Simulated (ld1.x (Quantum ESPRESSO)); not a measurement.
**A PAW potential for Sm, from input to tests**

Aim: build the potential from the settings below, then test how well it stands in for the atom: other configurations, scattering, ghost states and the plane-wave cutoff that it needs.

Program: ld1.x (Quantum ESPRESSO) 7.5. Reference atom: PBE, scalar-relativistic, spherical and spin-unpolarised. All values are calculated.

## Step 1: The atom and the settings

Typed settings, in words:

```json
{
 "element": "samarium (Sm, Z = 62)",
 "type": "PAW",
 "frozen core": "[Kr]",
 "valence charge": "26",
 "reference configuration": "4d10 4f6 5s2 5p6 5d0 6s1.5 6p0.5",
 "partial waves": "5s (bound): rcut 2.05, rcutus 2.50 bohr; 6s (bound): rcut 2.05, rcutus 2.50 bohr; 5p (bound): rcut 2.40, rcutus 3.35 bohr; 6p (bound): rcut 2.40, rcutus 3.35 bohr; 4d (bound): rcut 0.90, rcutus 1.05 bohr; 5d (bound, empty): rcut 0.90, rcutus 1.05 bohr; 4f (bound): rcut 0.70, rcutus 0.95 bohr; 4f channel at 0.1 Ry: rcut 0.70, rcutus 0.95 bohr",
 "local potential": "all-electron potential smoothed inside 2.45 bohr (lloc = -1)",
 "core correction": "Bessel-smoothed model core inside 0.70 bohr",
 "augmentation charge": "BESSEL, radius 0.75 bohr"
}
```

An earlier all-electron run gives the scale for the radii.

All-electron outer shells of the reference configuration (PBE, scalar-relativistic, ld1.x):

| shell | level (eV) | outermost node (bohr) | outermost maximum (bohr) |
| --- | --- | --- | --- |
| 4s | -332.73 | 0.30 | 0.54 |
| 4p | -248.11 | 0.30 | 0.56 |
| 4d | -129.45 | 0.28 | 0.59 |
| 5s | -43.94 | 0.69 | 1.27 |
| 5p | -23.90 | 0.73 | 1.43 |
| 6s | -3.96 | 1.70 | 3.66 |
| 4f | -3.12 | – | 0.61 |
| 5d | -2.18 | 0.84 | 2.14 |
| 6p | -1.51 | 2.05 | 4.88 |

## Step 2: Generation

Sm.in

```
 &input
   title='Sm', zed=62., rel=1, dft='PBE', iswitch=3,
   config='[Xe] 4f6 5d0 6s1.5 6p0.5',
   nld=4, rlderiv=3.65, eminld=-12.0, emaxld=5.0, deld=0.04
 /
 &inputp
   pseudotype=3, lpaw=.true., tm=.true., lloc=-1, rcloc=2.45,
   nlcc=.true., new_core_ps=.true., rcore=0.70,
   which_augfun='BESSEL', rmatch_augfun=0.75,
   file_pseudopw='Sm.UPF', file_wfcaegen='ae.wfc', file_wfcncgen='nc.wfc', file_beta='beta', file_chi='chi', file_wfcusgen='us.wfc'
 /
8
5S  1  0   2.00   0.00  2.05  2.50  0.0
6S  2  0   1.50   0.00  2.05  2.50  0.0
5P  2  1   6.00   0.00  2.40  3.35  0.0
6P  3  1   0.50   0.00  2.40  3.35  0.0
4D  3  2  10.00   0.00  0.90  1.05  0.0
5D  4  2   0.00   0.00  0.90  1.05  0.0
4F  4  3   6.00   0.00  0.70  0.95  0.0
4F  4  3   0.00   0.10  0.70  0.95  0.0
 &test
   configts(1)='4d10 4f6 5s2 5p6 5d0 6s1.5 6p0.5'
 /
```

Command:

```console
ld1.x < Sm.in > Sm.out
```

Output in Sm.out (without the banner and most projector matrices):

```text
     Program LD1 v.7.5
     --------------------------- All-electron run ----------------------------

     Sm
     scalar relativistic calculation

     atomic number is 62.00
     dft =PBE   lsd =0 sic =0 latt =0  beta=0.20 tr2=1.0E-14
     Exchange-correlation= PBE
                           (   1   4   3   4   0   0   0)
     mesh =1259 r(mesh) =  99.27220 a.u. xmin = -7.00 dx = 0.01250
     1 Ry =  13.60569312 eV, c = 137.03599908

     n l     nl                  e(Ry)          e(Ha)          e(eV)
     1 0     1S 1( 2.00)     -3430.9830     -1715.4915    -46680.9013
     2 0     2S 1( 2.00)      -560.6925      -280.3462     -7628.6095
     2 1     2P 1( 6.00)      -500.1312      -250.0656     -6804.6322
     3 0     3S 1( 2.00)      -122.8819       -61.4409     -1671.8932
     3 1     3P 1( 6.00)      -103.9531       -51.9765     -1414.3538
     4 0     4S 1( 2.00)       -24.4550       -12.2275      -332.7276
     4 1     4P 1( 6.00)       -18.2360        -9.1180      -248.1132
     3 2     3D 1(10.00)       -78.3408       -39.1704     -1065.8815
     5 0     5S 1( 2.00)        -3.2298        -1.6149       -43.9442
     5 1     5P 1( 6.00)        -1.7566        -0.8783       -23.8994
     4 2     4D 1(10.00)        -9.5141        -4.7570      -129.4457
     4 3     4F 1( 6.00)        -0.2294        -0.1147        -3.1212
     5 2     5D 1( 0.00)        -0.1601        -0.0800        -2.1782
     6 0     6S 1( 1.50)        -0.2907        -0.1453        -3.9549
     6 1     6P 1( 0.50)        -0.1111        -0.0556        -1.5119

     final scf error:  5.0E-15 reached in  29 iterations

     Etot =  -20854.344409 Ry,  -10427.172204 Ha, -283737.810304 eV

     Ekin =   22293.698370 Ry,   11146.849185 Ha,  303321.218601 eV
     Encl =  -50766.880220 Ry,  -25383.440110 Ha, -690718.593085 eV
     Eh   =    8089.301165 Ry,    4044.650582 Ha,  110060.549226 eV
     Exc  =    -470.463723 Ry,    -235.231862 Ha,   -6400.985045 eV

     normalization and overlap integrals

     s(1S/1S) =  1.000000  <r> =   0.0227  <r2> =    0.0007  r(max) =   0.0144
     s(2S/2S) =  1.000000  <r> =   0.0970  <r2> =    0.0111  r(max) =   0.0819
     s(2P/2P) =  1.000000  <r> =   0.0855  <r2> =    0.0089  r(max) =   0.0662
     s(3S/3S) =  1.000000  <r> =   0.2549  <r2> =    0.0742  r(max) =   0.2341
     s(3P/3P) =  1.000000  <r> =   0.2533  <r2> =    0.0743  r(max) =   0.2283
     s(4S/4S) =  1.000000  <r> =   0.5791  <r2> =    0.3785  r(max) =   0.5408
     s(4P/4P) =  1.000000  <r> =   0.6132  <r2> =    0.4277  r(max) =   0.5615
     s(3D/3D) =  1.000000  <r> =   0.2310  <r2> =    0.0627  r(max) =   0.1869
     s(5S/5S) =  1.000000  <r> =   1.4097  <r2> =    2.2368  r(max) =   1.2654
     s(5P/5P) =  1.000000  <r> =   1.6593  <r2> =    3.1330  r(max) =   1.4339
     s(4D/4D) =  1.000000  <r> =   0.6707  <r2> =    0.5221  r(max) =   0.5903
     s(4F/4F) =  1.000000  <r> =   1.0156  <r2> =    1.4518  r(max) =   0.6129
     s(5D/5D) =  1.000000  <r> =   3.2267  <r2> =   13.0425  r(max) =   2.1391
     s(6S/6S) =  1.000000  <r> =   4.2738  <r2> =   20.7487  r(max) =   3.6615
     s(6P/6P) =  1.000000  <r> =   5.9428  <r2> =   40.5666  r(max) =   4.8811

     ------------------------ End of All-electron run ------------------------

     --------------------- Generating PAW atomic setup --------------------

      Generating local potential from pseudized AE potential:
      Matching radius rcloc =   2.4500

      Local pseudo, rcloc= 2.454 Estimated cut-off energy=     4.14 Ry

      Computing core charge for nlcc:

       r > 0.70 : true rho core
      Core charge pseudized with two Bessel functions
      Integrated core pseudo-charge :  13.18
      Wfc-us  5S rcutus= 2.516  Estimated cut-off energy=     8.95 Ry
      Wfc-us  6S rcutus= 2.516  Estimated cut-off energy=    18.21 Ry
      Wfc-us  5P rcutus= 3.313  Estimated cut-off energy=     8.08 Ry
      Wfc-us  6P rcutus= 3.313  Estimated cut-off energy=    15.16 Ry
      Wfc-us  4D rcutus= 1.049  Estimated cut-off energy=   110.29 Ry
      Wfc-us  5D rcutus= 1.049  Estimated cut-off energy=   192.09 Ry
      Wfc-us  4F rcutus= 0.949  Estimated cut-off energy=   172.69 Ry
      Wfc-us  4F rcutus= 0.949  Estimated cut-off energy=   174.03 Ry

     Required augmentation: BESSEL   radius:    0.750000
     Suggested rho cutoff for augmentation: 269.11 Ry

     Estimated PAW energy =-1043.618016 Ryd

     The PAW screened D coefficients
     1.79732     1.95120     0.00000     0.00000     0.00000     0.00000
     0.00000     0.00000
     1.95120     1.07314     0.00000     0.00000     0.00000     0.00000
     0.00000     0.00000
     0.00000     0.00000    -1.11028     0.52913     0.00000     0.00000
     0.00000     0.00000
     0.00000     0.00000     0.52913     0.41223     0.00000     0.00000
     0.00000     0.00000
     0.00000     0.00000     0.00000     0.00000   -18.52989    -4.41049
     0.00000     0.00000
     0.00000     0.00000     0.00000     0.00000    -4.41049    -3.04391
     0.00000     0.00000
     0.00000     0.00000     0.00000     0.00000     0.00000     0.00000
   -11.42679    -7.39334
     0.00000     0.00000     0.00000     0.00000     0.00000     0.00000
    -7.39334    -4.79255

     The PAW descreened D coefficients (US)
    -2.61155    -7.05522     0.00000     0.00000     0.00000     0.00000
     0.00000     0.00000
    -7.05522    -5.28752     0.00000     0.00000     0.00000     0.00000
     0.00000     0.00000
     0.00000     0.00000    20.60755    -8.49531     0.00000     0.00000
     0.00000     0.00000
     0.00000     0.00000    -8.49531   -13.81922     0.00000     0.00000
     0.00000     0.00000
     0.00000     0.00000     0.00000     0.00000    -9.84532    -4.53495
     0.00000     0.00000
     0.00000     0.00000     0.00000     0.00000    -4.53495    -3.42959
     0.00000     0.00000
     0.00000     0.00000     0.00000     0.00000     0.00000     0.00000
    -5.94629    -3.79182
     0.00000     0.00000     0.00000     0.00000     0.00000     0.00000
    -3.79182    -2.41784

     ------------------- End of pseudopotential generation -------------------

     [... the all-electron block is printed once more ...]


     Computing logarithmic derivative in   3.63873
     Computing logarithmic derivative in   3.63873
     Computing the partial wave expansion
     R is outside the sphere for l=    0 j= 0.00
     R is outside the sphere for l=    0 j= 0.00
     R is outside the sphere for l=    1 j= 0.00
     R is outside the sphere for l=    1 j= 0.00
     R is outside the sphere for l=    2 j= 0.00
     R is outside the sphere for l=    2 j= 0.00
     R is outside the sphere for l=    3 j= 0.00
     R is outside the sphere for l=    3 j= 0.00

     ---------------------- Testing the pseudopotential ----------------------

     Sm
     scalar relativistic calculation

     atomic number is 62.00   valence charge is 26.00
     dft = SLA  PW   PBX  PBC   lsd =0 sic =0 latt =0  beta=0.20 tr2=1.0E-14
     mesh =1259 r(mesh) =  99.27220 xmin = -7.00 dx = 0.01250

     n l     nl             e AE (Ry)        e PS (Ry)    De AE-PS (Ry)
     3 2     4D   1(10.00)       -9.51408       -9.51421        0.00012
     4 3     4F   1( 6.00)       -0.22941       -0.22951        0.00010
     1 0     5S   1( 2.00)       -3.22984       -3.22992        0.00008
     2 1     5P   1( 6.00)       -1.75657       -1.75662        0.00005
     4 2     5D   1( 0.00)       -0.16009       -0.16012        0.00003
     2 0     6S   1( 1.50)       -0.29068       -0.29070        0.00002
     3 1     6P   1( 0.50)       -0.11112       -0.11114        0.00002

     eps = 1.1E-15  iter = 29

     Etot =  -20854.344409 Ry,  -10427.172204 Ha, -283737.810304 eV
     Etotps = -1043.617975 Ry,    -521.808987 Ha,  -14199.145899 eV

     Ekin =     941.337787 Ry,     470.668894 Ha,   12807.553060 eV
     Encl =   -2053.127587 Ry,   -1026.563794 Ha,  -27934.223896 eV
     Ehrt =     538.635279 Ry,     269.317640 Ha,    7328.506317 eV
     Ecxc =    -470.463454 Ry,    -235.231727 Ha,   -6400.981380 eV
     (Ecc =     -41.158993 Ry,     -20.579497 Ha,    -559.996631 eV)

     ---------------------- End of pseudopotential test ----------------------
```

It took 1.8 s on 1 thread of Neoverse-V1, shared host. This counts the later configuration tests of the new file too.

Partial waves on a coarse radial grid (AE all-electron, PS pseudo):

```csv
r (bohr),5d AE,5d PS
0.168,0.1438,-0.0606
0.335,-0.1078,-0.3086
0.503,-0.2350,-0.4694
0.670,-0.1575,-0.3042
0.838,0.0016,-0.0235
1.005,0.1634,0.1633
1.172,0.2998,0.2998
1.340,0.4047,0.4047
1.508,0.4793,0.4793
1.675,0.5282,0.5282
1.842,0.5573,0.5573
2.010,0.5714,0.5714
2.178,0.5745,0.5745
2.345,0.5697,0.5697
2.512,0.5595,0.5595
2.680,0.5455,0.5455
2.848,0.5291,0.5291
3.015,0.5115,0.5115
3.182,0.4931,0.4931
3.350,0.4744,0.4744
3.518,0.4557,0.4557
3.685,0.4373,0.4373
3.852,0.4190,0.4190
4.020,0.4009,0.4009
4.188,0.3830,0.3830
4.355,0.3656,0.3656
```

## Step 3: Testing the new file in other configurations

Sm.test.in

```
 &input
   title='Sm', zed=62., rel=1, dft='PBE', iswitch=2,
   config='[Xe] 4f6 5d0 6s1.5 6p0.5'
 /
 &test
   file_pseudo='Sm.UPF', nconf=8,
   configts(1)='4d10 4f6 5s2 5p6 5d0 6s1.5 6p0.5',
   configts(2)='4d10 4f6 5s2 5p6 5d0 6s2 6p0',
   configts(3)='4d10 4f6 5s2 5p6 5d0 6s1 6p0',
   configts(4)='4d10 4f6 5s2 5p6 5d0 6s0 6p0',
   configts(5)='4d9 4f6 5s2 5p6 5d0 6s2 6p0',
   configts(6)='4d10 4f4 5s2 5p6 5d0 6s0 6p0',
   configts(7)='4d10 4f6 5s2 5p6 5d0.5 6s1.5 6p0',
   configts(8)='4d10 4f6 5s2 5p6 5d0 6s0 6p2'
 /
```

Command:

```console
ld1.x < Sm.test.in > Sm.test.out
```

Sm.test.out, the pseudopotential blocks:

```text
     ---------------------- Testing the pseudopotential ----------------------

     Sm
     scalar relativistic calculation

     atomic number is 62.00   valence charge is 26.00
     dft =SLA  PW   PBX  PBC   lsd =0 sic =0 latt =0  beta=0.20 tr2=1.0E-14
     mesh =1259 r(mesh) =  99.27220 xmin = -7.00 dx = 0.01250

     n l     nl             e AE (Ry)        e PS (Ry)    De AE-PS (Ry)
     3 2     4D   1(10.00)       -9.51408       -9.51421        0.00012
     4 3     4F   1( 6.00)       -0.22941       -0.22951        0.00010
     1 0     5S   1( 2.00)       -3.22984       -3.22992        0.00008
     2 1     5P   1( 6.00)       -1.75657       -1.75662        0.00005
     4 2     5D   1( 0.00)       -0.16009       -0.16012        0.00003
     2 0     6S   1( 1.50)       -0.29068       -0.29070        0.00002
     3 1     6P   1( 0.50)       -0.11112       -0.11114        0.00002

     eps = 2.6E-15  iter = 29

     Etot =  -20854.344408 Ry,  -10427.172204 Ha, -283737.810303 eV
     Etotps = -1043.617975 Ry,    -521.808987 Ha,  -14199.145905 eV

     Ekin =     941.337789 Ry,     470.668895 Ha,   12807.553085 eV
     Encl =   -2053.127590 Ry,   -1026.563795 Ha,  -27934.223936 eV
     Ehrt =     538.635280 Ry,     269.317640 Ha,    7328.506328 eV
     Ecxc =    -470.463454 Ry,    -235.231727 Ha,   -6400.981381 eV
     (Ecc =     -41.158993 Ry,     -20.579497 Ha,    -559.996631 eV)

     ---------------------- End of pseudopotential test ----------------------
```

7 tests gave no usable energy difference (4d10 4f6 5s2 5p6 5d0 6s2 6p0; 4d10 4f6 5s2 5p6 5d0 6s1 6p0; 4d10 4f6 5s2 5p6 5d0 6s0 6p0; 4d9 4f6 5s2 5p6 5d0 6s2 6p0; others); the test run stopped with "negative rho".

## Step 4: Scattering by logarithmic derivatives

Taken from the files of the generation run. The phase is arctan(r·u′/u) with u = r·R, unwrapped, with energies in Ry. A pole is an energy at which the radial function vanishes at the test radius. The pseudo phase is shifted by a multiple of π to meet the all-electron one at the reference energy. Levels narrower than the energy grid can be missing from the poles. Left out: p, where the overlap operator is not positive , so their phases aren't trusted. The last column is the largest difference on the grid between −1 and +1 Ry.

| channel | radius (bohr) | reference (Ry) | poles AE | poles PS | window around the reference with phases within 0.05 rad (Ry) | largest difference near zero (rad) |
| --- | --- | --- | --- | --- | --- | --- |
| s | 3.64 | -0.29 | -3.22, 1.00 | -3.22, 1.01 | below 2.8 | 0.001 |
| d | 3.64 | -0.16 | 0.21, 3.54 | 0.21, 3.62 | below 1.5 | 0.003 |
| f | 3.64 | -0.23 | -0.20, 2.24 | -0.20, 2.24 | below 3.6 | 0.014 |

Phases (rad) along the scan:

```csv
E (Ry),f AE,f PS,s AE,s PS
-12.00,1.493,1.493,1.489,1.489
-11.52,1.491,1.491,1.488,1.488
-11.04,1.490,1.490,1.486,1.486
-10.56,1.488,1.488,1.484,1.484
-10.08,1.486,1.486,1.482,1.482
-9.60,1.484,1.484,1.479,1.479
-9.12,1.482,1.482,1.476,1.477
-8.64,1.479,1.479,1.474,1.474
-8.16,1.477,1.477,1.471,1.471
-7.68,1.474,1.474,1.467,1.467
-7.20,1.471,1.471,1.464,1.464
-6.72,1.468,1.468,1.459,1.459
-6.24,1.464,1.464,1.455,1.455
-5.76,1.460,1.460,1.449,1.449
-5.28,1.456,1.456,1.443,1.443
-4.80,1.450,1.450,1.435,1.435
-4.32,1.444,1.444,1.426,1.426
-3.84,1.438,1.438,1.414,1.414
-3.36,1.429,1.429,1.385,1.385
-2.88,1.420,1.420,-1.746,-1.746
-2.40,1.407,1.407,-1.772,-1.772
-1.92,1.392,1.392,-1.808,-1.808
-1.44,1.370,1.370,-1.866,-1.866
-0.96,1.339,1.339,-1.993,-1.993
-0.48,1.275,1.275,-2.473,-2.473
0.00,-1.884,-1.884,-4.136,-4.136
0.48,-2.105,-2.105,-4.573,-4.572
0.96,-3.099,-3.099,-4.704,-4.704
1.44,-4.372,-4.372,-4.784,-4.782
1.92,-4.632,-4.631,-4.861,-4.858
2.40,-4.747,-4.745,-4.982,-4.972
2.88,-4.847,-4.844,-5.339,-5.281
3.36,-5.028,-5.014,-6.941,-6.753
3.84,-6.064,-5.888,-7.556,-7.514
4.32,-7.502,-7.458,-7.704,-7.683
4.80,-7.709,-7.692,-7.772,-7.757
```

## Step 5: Plane-wave convergence, by spherical Bessel functions

A separate test, outside the generator: the pseudo-atom's Hamiltonian at the reference potential is diagonalised in spherical Bessel functions j_l(qr) that vanish at 20 bohr, with q² up to the cutoff.

No cutoffs are read. The overlap operator is not positive in p (lowest eigenvalue -1.189), so the test is not defined there. The ghost test is not conclusive.

## Step 6: Results

| quantity | value |
| --- | --- |
| cutoffs | not determined |
| bound ghosts | not determined |
| configuration tests | no usable energy difference |
| largest phase difference near zero energy, channels read | 0.014 rad |
| lowest eigenvalue of the overlap (Bessel basis) | -1.189 (p) |

The overlap operator is not positive definite in p, so a plane-wave run would break down once the basis is large enough. The test run broke off, so later configurations gave nothing; no test gave an energy difference. No cutoffs are read. Ghosts could not be judged. Near zero energy the phases of the channels with partial waves that could be evaluated agree within 0.014 rad.
